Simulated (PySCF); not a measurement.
**YHCl2O (SMILES [OH][Y]([Cl])[Cl]): levels of theory compared**

Wanted: a comparison of 6 runs (HF/STO-3G, HF/3-21G, HF/def2-SVP, r2SCAN/STO-3G, TPSS/3-21G, wB97X/3-21G) of YHCl2O. Input form: a Python script.

The calculation is run with PySCF 2.14.0.

## (1) The molecule

YHCl2O has 5 atoms, charge 0, and is taken as a singlet. As SMILES, `[OH][Y]([Cl])[Cl]`. The coordinates come from a PBE0-D4/def2-TZVP relaxation. This is one conformer, not always the lowest.

Bond lengths: O1–Y2 1.980 Å, Y2–Cl3 2.463 Å, Y2–Cl4 2.463 Å, O1–H5 0.953 Å. Angles: O1–Y2–Cl3 118.9°, O1–Y2–Cl4 118.9°, Cl3–Y2–Cl4 122.2°, Y2–O1–H5 179.9°.

## (2) Energy and forces at HF/STO-3G (run 1)

calc.py

```python
# [OH][Y]([Cl])[Cl]
from pyscf import gto, scf

mol = gto.Mole()
mol.atom = '''
O     -1.112200     0.946200     0.200300
Y      0.382200    -0.324800    -0.070300
Cl     2.690300     0.458400     0.284200
Cl    -0.128800    -2.637500    -0.746100
H     -1.831600     1.557700     0.331900
'''
mol.basis = 'sto-3g'
mol.max_memory = 1860
mol.verbose = 4
mol.spin = 0
mol.build()

mf = scf.RHF(mol)
mf.conv_tol = 1e-10
mf.kernel()
if not mf.converged:
    mf = mf.newton().run(mf.mo_coeff, mf.mo_occ)

energy = mf.e_tot
print('E(%s) = %.9f' % ('HF', energy))
grad = mf.nuc_grad_method().kernel()
mf.analyze()
```

Launch:

```console
$ OMP_NUM_THREADS=1 python calc.py
```

What it wrote:

```text
PySCF version 2.14.0

[INPUT] num. atoms = 5
[INPUT] num. electrons = 82
[INPUT] charge = 0
[INPUT] spin (= nelec alpha-beta = 2S) = 0
[INPUT] symmetry False subgroup None
[INPUT] Mole.unit = angstrom
[INPUT] Symbol           X                Y                Z      unit          X                Y                Z       unit  Magmom
[INPUT]  1 O     -1.112200000000   0.946200000000   0.200300000000 AA   -2.101753395741   1.788058859063   0.378512142750 Bohr   0.0
[INPUT]  2 Y      0.382200000000  -0.324800000000  -0.070300000000 AA    0.722253324809  -0.613783045259  -0.132847746557 Bohr   0.0
[INPUT]  3 Cl     2.690300000000   0.458400000000   0.284200000000 AA    5.083930192917   0.866250455501   0.537060164601 Bohr   0.0
[INPUT]  4 Cl    -0.128800000000  -2.637500000000  -0.746100000000 AA   -0.243396724844  -4.984152653540  -1.409924661538 Bohr   0.0
[INPUT]  5 H     -1.831600000000   1.557700000000   0.331900000000 AA   -3.461222369753   2.943626384235   0.627200100743 Bohr   0.0

[... 65 lines left out ...]
Nuclear Repulsion Energy =             456.604190438572857
[... 6 lines left out ...]
MO #1   energy= -620.964527325736  occ= 2
[... 4 lines left out ...]
MO #6   energy= -87.789132036313   occ= 2
[... 4 lines left out ...]
MO #11  energy= -16.5593299989209  occ= 2
[... 4 lines left out ...]
MO #16  energy= -7.69044075759007  occ= 2
[... 4 lines left out ...]
MO #21  energy= -4.94219507249217  occ= 2
[... 4 lines left out ...]
MO #26  energy= -2.66702734806364  occ= 2
[... 4 lines left out ...]
MO #31  energy= -0.948468964269951 occ= 2
[... 4 lines left out ...]
MO #36  energy= -0.381259311212351 occ= 2
[... 4 lines left out ...]
MO #41  energy= -0.338363276509785 occ= 2
[... 4 lines left out ...]
MO #46  energy= 0.518909546793443  occ= 0
[... 4 lines left out ...]
MO #51  energy= 0.805953295895316  occ= 0
[... 20 lines left out ...]
pop of  1 Y 4pz           1.99249
pop of  1 Y 5px           0.14488
pop of  1 Y 5py           0.15858
pop of  1 Y 5pz           0.24065
pop of  1 Y 3dxy          1.98765
pop of  1 Y 3dyz          1.98556
pop of  1 Y 3dz^2         1.98573
pop of  1 Y 3dxz          1.98557
pop of  1 Y 3dx2-y2       1.98738
pop of  1 Y 4dxy          0.09013
pop of  1 Y 4dyz          0.03659
pop of  1 Y 4dz^2         0.04275
pop of  1 Y 4dxz          0.03623
pop of  1 Y 4dx2-y2       0.08585
pop of  2 Cl 1s           2.00000
pop of  2 Cl 2s           1.99982
pop of  2 Cl 3s           1.95224
pop of  2 Cl 2px          1.99990
pop of  2 Cl 2py          1.99994
pop of  2 Cl 2pz          1.99995
pop of  2 Cl 3px          1.87941
pop of  2 Cl 3py          1.92904
pop of  2 Cl 3pz          1.93400
pop of  3 Cl 1s           2.00000
pop of  3 Cl 2s           1.99982
pop of  3 Cl 3s           1.95224
pop of  3 Cl 2px          1.99994
pop of  3 Cl 2py          1.99990
pop of  3 Cl 2pz          1.99995
pop of  3 Cl 3px          1.93345
pop of  3 Cl 3py          1.87850
pop of  3 Cl 3pz          1.93051
pop of  4 H 1s            0.85942
 ** Mulliken atomic charges  **
charge of    0O =     -0.69520
charge of    1Y =      1.94324
charge of    2Cl =     -0.69431
charge of    3Cl =     -0.69431
charge of    4H =      0.14058
Dipole moment(X, Y, Z, Debye): -3.26693,  2.78116,  0.58139
```

It took 4.8 s on 1 thread of Intel Xeon at 2.70GHz, shared host; peak memory 0.13 GiB.

## (3) Energy and forces at HF/3-21G (run 2)

input.py

```python
import pyscf.grad
from pyscf import gto

mol = gto.Mole()
mol.atom = '''
O     -1.112200     0.946200     0.200300
Y      0.382200    -0.324800    -0.070300
Cl     2.690300     0.458400     0.284200
Cl    -0.128800    -2.637500    -0.746100
H     -1.831600     1.557700     0.331900
'''
mol.max_memory = 1860
mol.verbose = 3
mol.basis = '3-21g'
mol.build()

hf = mol.RHF()
hf.conv_tol = 1e-10
hf.kernel()
if not hf.converged:
    hf = hf.newton().run(hf.mo_coeff, hf.mo_occ)

etot = hf.e_tot
print('E = %.10f Eh' % etot)
grad = hf.Gradients().kernel()
hf.analyze()
```

Launch:

```console
$ OMP_NUM_THREADS=1 python input.py
```

What it wrote:

```text
converged SCF energy = -4305.59334231678
E = -4305.5933423168 Eh
--------------- RHF gradients ---------------
         x                y                z
0 O    -0.0234456058     0.0199514300     0.0042216998
1 Y     0.0361699321    -0.0307818005    -0.0065063909
2 Cl    -0.0210843777    -0.0079587701    -0.0034627789
3 Cl     0.0054958645     0.0212293574     0.0062509835
4 H     0.0028641868    -0.0024402169    -0.0005035136
----------------------------------------------
**** MO energy ****
MO #1   energy= -613.24441742815   occ= 2
MO #2   energy= -104.066530092234  occ= 2
MO #3   energy= -104.066474766471  occ= 2
MO #4   energy= -85.8422237137332  occ= 2
MO #5   energy= -78.0148990398218  occ= 2
MO #6   energy= -78.0148086756524  occ= 2
MO #7   energy= -78.0144775973543  occ= 2
MO #8   energy= -20.4426977831649  occ= 2
MO #9   energy= -15.0039340074751  occ= 2
MO #10  energy= -11.9150206819446  occ= 2
MO #11  energy= -11.913804956536   occ= 2
MO #12  energy= -11.9127757453937  occ= 2
MO #13  energy= -10.4594059508875  occ= 2
MO #14  energy= -10.4592203839727  occ= 2
MO #15  energy= -7.92199530196113  occ= 2
MO #16  energy= -7.92196378292356  occ= 2
MO #17  energy= -7.92011125307261  occ= 2
MO #18  energy= -7.92000537958759  occ= 2
MO #19  energy= -7.9199012717677   occ= 2
MO #20  energy= -7.91983251419019  occ= 2
MO #21  energy= -6.85377295675542  occ= 2
MO #22  energy= -6.85337753122594  occ= 2
MO #23  energy= -6.85300434067923  occ= 2
MO #24  energy= -6.85242833503982  occ= 2
MO #25  energy= -6.85239666955489  occ= 2
MO #26  energy= -2.26634293907772  occ= 2
MO #27  energy= -1.40874583987575  occ= 2
MO #28  energy= -1.37209417447972  occ= 2
MO #29  energy= -1.36135542823909  occ= 2
MO #30  energy= -1.24084223235498  occ= 2
MO #31  energy= -1.04351198201027  occ= 2
MO #32  energy= -1.03239224599104  occ= 2
MO #33  energy= -0.659246801997083 occ= 2
MO #34  energy= -0.507061383336387 occ= 2
MO #35  energy= -0.498258678053837 occ= 2
MO #36  energy= -0.478010242213681 occ= 2
MO #37  energy= -0.452548669132436 occ= 2
MO #38  energy= -0.450601003746386 occ= 2
MO #39  energy= -0.448590511165835 occ= 2
MO #40  energy= -0.44519001978835  occ= 2
MO #41  energy= -0.436854173460646 occ= 2
MO #42  energy= -0.000645443935297862 occ= 0
MO #43  energy= 0.0383661893392939 occ= 0
MO #44  energy= 0.0571171423944468 occ= 0
MO #45  energy= 0.0721811763548641 occ= 0
MO #46  energy= 0.0833904720695426 occ= 0
MO #47  energy= 0.0889485767418199 occ= 0
MO #48  energy= 0.104118501761781  occ= 0
MO #49  energy= 0.117983311938763  occ= 0
MO #50  energy= 0.144743678433393  occ= 0
MO #51  energy= 0.149088177851115  occ= 0
MO #52  energy= 0.230518219282999  occ= 0
MO #53  energy= 0.264504366280512  occ= 0
MO #54  energy= 0.287307584648033  occ= 0
MO #55  energy= 0.360052980045934  occ= 0
MO #56  energy= 0.799630719698247  occ= 0
MO #57  energy= 0.802606641540807  occ= 0
MO #58  energy= 0.825450151809513  occ= 0
MO #59  energy= 0.868424094404296  occ= 0
MO #60  energy= 0.868649971916277  occ= 0
MO #61  energy= 0.882015989407789  occ= 0
MO #62  energy= 0.96801929679891   occ= 0
MO #63  energy= 1.02056815727402   occ= 0
MO #64  energy= 1.09507440378305   occ= 0
MO #65  energy= 1.09603811461558   occ= 0
MO #66  energy= 1.11321588001507   occ= 0
MO #67  energy= 1.20924932990444   occ= 0
MO #68  energy= 1.27702154820375   occ= 0
MO #69  energy= 1.30653468070409   occ= 0
MO #70  energy= 1.84725924562897   occ= 0
MO #71  energy= 1.87168863742794   occ= 0
MO #72  energy= 2.15044210720787   occ= 0
MO #73  energy= 3.12194887645765   occ= 0
 ** Mulliken atomic charges  **
charge of    0O =     -0.70164
charge of    1Y =      1.53829
charge of    2Cl =     -0.57425
charge of    3Cl =     -0.57426
charge of    4H =      0.31184
Dipole moment(X, Y, Z, Debye): -3.66016,  3.11581,  0.65224
```

Wall time 6.9 s (1 thread of Intel Xeon at 2.70GHz, shared host); peak memory 0.15 GiB.

Run 3 isn't shown in full; the table further down has it.

## (4) Energy and gradient at r2SCAN/STO-3G (run 4)

input.py

```python
# [OH][Y]([Cl])[Cl]
from pyscf import gto, dft

mol = gto.M(
    atom='''
O     -2.101753     1.788059     0.378512
Y      0.722253    -0.613783    -0.132848
Cl     5.083930     0.866250     0.537060
Cl    -0.243397    -4.984153    -1.409925
H     -3.461222     2.943626     0.627200
''',
    max_memory=1860,
    verbose=4,
    unit='bohr',
    basis='sto-3g',
)

myscf = dft.RKS(mol, xc='r2scan')
myscf.conv_tol = 1e-10
myscf.grids.level = 5
myscf.kernel()
if not myscf.converged:
    myscf = myscf.newton().run(myscf.mo_coeff, myscf.mo_occ)

energy = myscf.e_tot
print('E = %.10f Eh' % energy)
grad = myscf.nuc_grad_method().kernel()
dip = myscf.dip_moment()
pop, q = myscf.mulliken_pop()
```

Launch:

```console
$ OMP_NUM_THREADS=1 python input.py
```

What it wrote:

```text
PySCF version 2.14.0

[INPUT] num. atoms = 5
[INPUT] num. electrons = 82
[INPUT] charge = 0
[INPUT] spin (= nelec alpha-beta = 2S) = 0
[INPUT] symmetry False subgroup None
[INPUT] Mole.unit = bohr
[INPUT] Symbol           X                Y                Z      unit          X                Y                Z       unit  Magmom
[INPUT]  1 O     -1.112199790583   0.946200074580   0.200299924460 AA   -2.101753000000   1.788059000000   0.378512000000 Bohr   0.0
[INPUT]  2 Y      0.382199828119  -0.324799976050  -0.070300134116 AA    0.722253000000  -0.613783000000  -0.132848000000 Bohr   0.0
[INPUT]  3 Cl     2.690299897913   0.458399758959   0.284199912897 AA    5.083930000000   0.866250000000   0.537060000000 Bohr   0.0
[INPUT]  4 Cl    -0.128800145606  -2.637500183339  -0.746100179106 AA   -0.243397000000  -4.984153000000  -1.409925000000 Bohr   0.0
[INPUT]  5 H     -1.831599804335   1.557699796672   0.331899946689 AA   -3.461222000000   2.943626000000   0.627200000000 Bohr   0.0

[... 71 lines left out ...]
converged SCF energy = -4239.4078641014
[... 13 lines left out ...]
Dipole moment(X, Y, Z, Debye): -3.63912,  3.09682,  0.65246
[... 18 lines left out ...]
pop of  1 Y 4py           2.00058
pop of  1 Y 4pz           1.99963
pop of  1 Y 5px           0.32635
pop of  1 Y 5py           0.35445
pop of  1 Y 5pz           0.56800
pop of  1 Y 3dxy          3.10551
pop of  1 Y 3dyz          3.12871
pop of  1 Y 3dz^2         3.13052
pop of  1 Y 3dxz          3.12782
pop of  1 Y 3dx2-y2       3.09916
pop of  1 Y 4dxy         -1.00670
pop of  1 Y 4dyz         -1.09659
pop of  1 Y 4dz^2        -1.09557
pop of  1 Y 4dxz         -1.09511
pop of  1 Y 4dx2-y2      -0.99771
pop of  2 Cl 1s           1.99997
pop of  2 Cl 2s           1.99895
pop of  2 Cl 3s           2.01870
pop of  2 Cl 2px          1.99641
pop of  2 Cl 2py          1.99696
pop of  2 Cl 2pz          1.99719
pop of  2 Cl 3px          1.81632
pop of  2 Cl 3py          1.83291
pop of  2 Cl 3pz          1.83519
pop of  3 Cl 1s           1.99997
pop of  3 Cl 2s           1.99895
pop of  3 Cl 3s           2.01870
pop of  3 Cl 2px          1.99698
pop of  3 Cl 2py          1.99642
pop of  3 Cl 2pz          1.99716
pop of  3 Cl 3px          1.83402
pop of  3 Cl 3py          1.81631
pop of  3 Cl 3pz          1.83408
pop of  4 H 1s            0.76846
 ** Mulliken atomic charges  **
charge of    0O =     -0.48456
charge of    1Y =      1.23819
charge of    2Cl =     -0.49259
charge of    3Cl =     -0.49259
charge of    4H =      0.23154
```

Wall time 27 s (1 thread of Intel Xeon at 2.70GHz, shared host); peak memory 0.53 GiB.

Run 5 isn't shown in full; the table further down has it.

## (5) Energy and gradient at wB97X/3-21G (run 6)

job.py

```python
from pyscf import gto, dft

molecule = gto.Mole()
molecule.atom = '''
O     -2.101753     1.788059     0.378512
Y      0.722253    -0.613783    -0.132848
Cl     5.083930     0.866250     0.537060
Cl    -0.243397    -4.984153    -1.409925
H     -3.461222     2.943626     0.627200
'''
molecule.spin = 0
molecule.basis = '3-21g'
molecule.verbose = 3
molecule.max_memory = 1860
molecule.unit = 'bohr'
molecule.build()

calc0 = dft.RKS(molecule, xc='wb97x')
calc0.conv_tol = 1e-10
calc0.grids.level = 5
calc0.kernel()
if not calc0.converged:
    calc0 = calc0.newton().run(calc0.mo_coeff, calc0.mo_occ)

etot = calc0.e_tot
print('E(%s) = %.9f' % ('WB97X', etot))
grad = calc0.nuc_grad_method().kernel()
dip = calc0.dip_moment()
pop, q = calc0.mulliken_pop()
```

Launch:

```console
$ OMP_NUM_THREADS=1 python job.py
```

What it wrote:

```text
converged SCF energy = -4309.31222448796
E(WB97X) = -4309.312224488
--------------- RKS gradients ---------------
         x                y                z
0 O    -0.0406139186     0.0345348684     0.0073827309
1 Y     0.0316171135    -0.0269098506    -0.0057004082
2 Cl    -0.0091932673    -0.0040584501    -0.0016802796
3 Cl     0.0029936854     0.0093457729     0.0027813891
4 H     0.0150462038    -0.0127867347    -0.0027326017
----------------------------------------------
Dipole moment(X, Y, Z, Debye): -3.85658,  3.28266,  0.68878
 ** Mulliken pop  **
pop of  0 O 1s            1.98347
pop of  0 O 2s            0.41281
pop of  0 O 3s            1.42708
pop of  0 O 2px           0.68369
pop of  0 O 2py           0.70639
pop of  0 O 2pz           0.75372
pop of  0 O 3px           0.85678
pop of  0 O 3py           0.89931
pop of  0 O 3pz           1.00146
pop of  1 Y 1s            1.99994
pop of  1 Y 2s            1.99980
pop of  1 Y 3s            1.99667
pop of  1 Y 4s            2.00007
pop of  1 Y 5s            0.19254
pop of  1 Y 6s           -0.02769
pop of  1 Y 2px           1.99965
pop of  1 Y 2py           1.99968
pop of  1 Y 2pz           1.99973
pop of  1 Y 3px           2.00026
pop of  1 Y 3py           2.00024
pop of  1 Y 3pz           2.00011
pop of  1 Y 4px           1.98836
pop of  1 Y 4py           1.98860
pop of  1 Y 4pz           1.98069
pop of  1 Y 5px           0.13828
pop of  1 Y 5py           0.14734
pop of  1 Y 5pz           0.16264
pop of  1 Y 6px           0.00031
pop of  1 Y 6py          -0.00161
pop of  1 Y 6pz          -0.01310
pop of  1 Y 3dxy          1.94806
pop of  1 Y 3dyz          1.94733
pop of  1 Y 3dz^2         1.94705
pop of  1 Y 3dxz          1.94751
pop of  1 Y 3dx2-y2       1.94803
pop of  1 Y 4dxy          0.14072
pop of  1 Y 4dyz          0.09895
pop of  1 Y 4dz^2         0.09409
pop of  1 Y 4dxz          0.10253
pop of  1 Y 4dx2-y2       0.14480
pop of  1 Y 5dxy          0.18921
pop of  1 Y 5dyz          0.12537
pop of  1 Y 5dz^2         0.07816
pop of  1 Y 5dxz          0.14119
pop of  1 Y 5dx2-y2       0.23435
pop of  2 Cl 1s           1.99848
pop of  2 Cl 2s           1.95274
pop of  2 Cl 3s           1.12033
pop of  2 Cl 4s           0.91133
pop of  2 Cl 2px          1.96428
pop of  2 Cl 2py          1.96575
pop of  2 Cl 2pz          1.96547
pop of  2 Cl 3px          1.01862
pop of  2 Cl 3py          1.03514
pop of  2 Cl 3pz          1.01833
pop of  2 Cl 4px          0.78770
pop of  2 Cl 4py          0.88471
pop of  2 Cl 4pz          0.89491
pop of  3 Cl 1s           1.99848
pop of  3 Cl 2s           1.95274
pop of  3 Cl 3s           1.12033
pop of  3 Cl 4s           0.91133
pop of  3 Cl 2px          1.96588
pop of  3 Cl 2py          1.96426
pop of  3 Cl 2pz          1.96537
pop of  3 Cl 3px          1.03728
pop of  3 Cl 3py          1.01772
pop of  3 Cl 3pz          1.01709
pop of  3 Cl 4px          0.89125
pop of  3 Cl 4py          0.78794
pop of  3 Cl 4pz          0.88814
pop of  4 H 1s            0.43539
pop of  4 H 2s            0.16445
 ** Mulliken atomic charges  **
charge of    0O =     -0.72471
charge of    1Y =      1.36013
charge of    2Cl =     -0.51778
charge of    3Cl =     -0.51779
charge of    4H =      0.40016
```

Run time: 27 s. Hardware: 1 thread of Intel Xeon at 2.70GHz, shared host; peak memory 0.71 GiB.

## (6) The series

```csv
run,level,core potential,integration grid,energy (Eh),dipole moment (D),HOMO energy (eV),LUMO energy (eV),wall time
1,HF/STO-3G,–,–,-4235.886780,4.33,-9.21,1.35,4.8 s
2,HF/3-21G,–,–,-4305.593342,4.85,-11.89,-0.02,6.9 s
3,HF/def2-SVP (core potential),def2-svp,–,-1032.251419,3.27,-11.84,0.08,7.8 s
4,r2SCAN/STO-3G,–,5,-4239.407864,4.82,-4.96,-1.84,27 s
5,TPSS/3-21G,–,5,-4309.204533,4.83,-7.19,-3.04,33 s
6,wB97X/3-21G,–,5,-4309.312224,5.11,-10.91,-0.53,27 s
```

## (7) Results

| quantity | value |
| --- | --- |
| run 6: total energy | -4309.31222 Eh |
| run 6: dipole moment | 5.11 D |
| run 6: HOMO energy | -10.91 eV |
| run 6: LUMO energy | -0.53 eV |
| run 6: HOMO–LUMO gap | 10.38 eV |
| run 6: largest force on an atom | 2.768 eV/Å |

What this shows: The dipole moment (its size) runs from 3.27 D (HF/def2-SVP) to 5.11 D (wB97X/3-21G). The two ends differ in method and basis and core potential. The HOMO–LUMO gap runs from 3.12 eV (r2SCAN/STO-3G) to 11.92 eV (HF/def2-SVP). Totals of different functionals can't be ranked against each other. Some runs of one species differ in core potentials or relativity; totals across that change don't compare. In runs 1, 4 the basis is minimal, so the values are rough. In runs 1, 2, 4, 5, 6 relativity is left out where basis or elements ask for it. All runs together took 1.8 min, the longest 33 s.
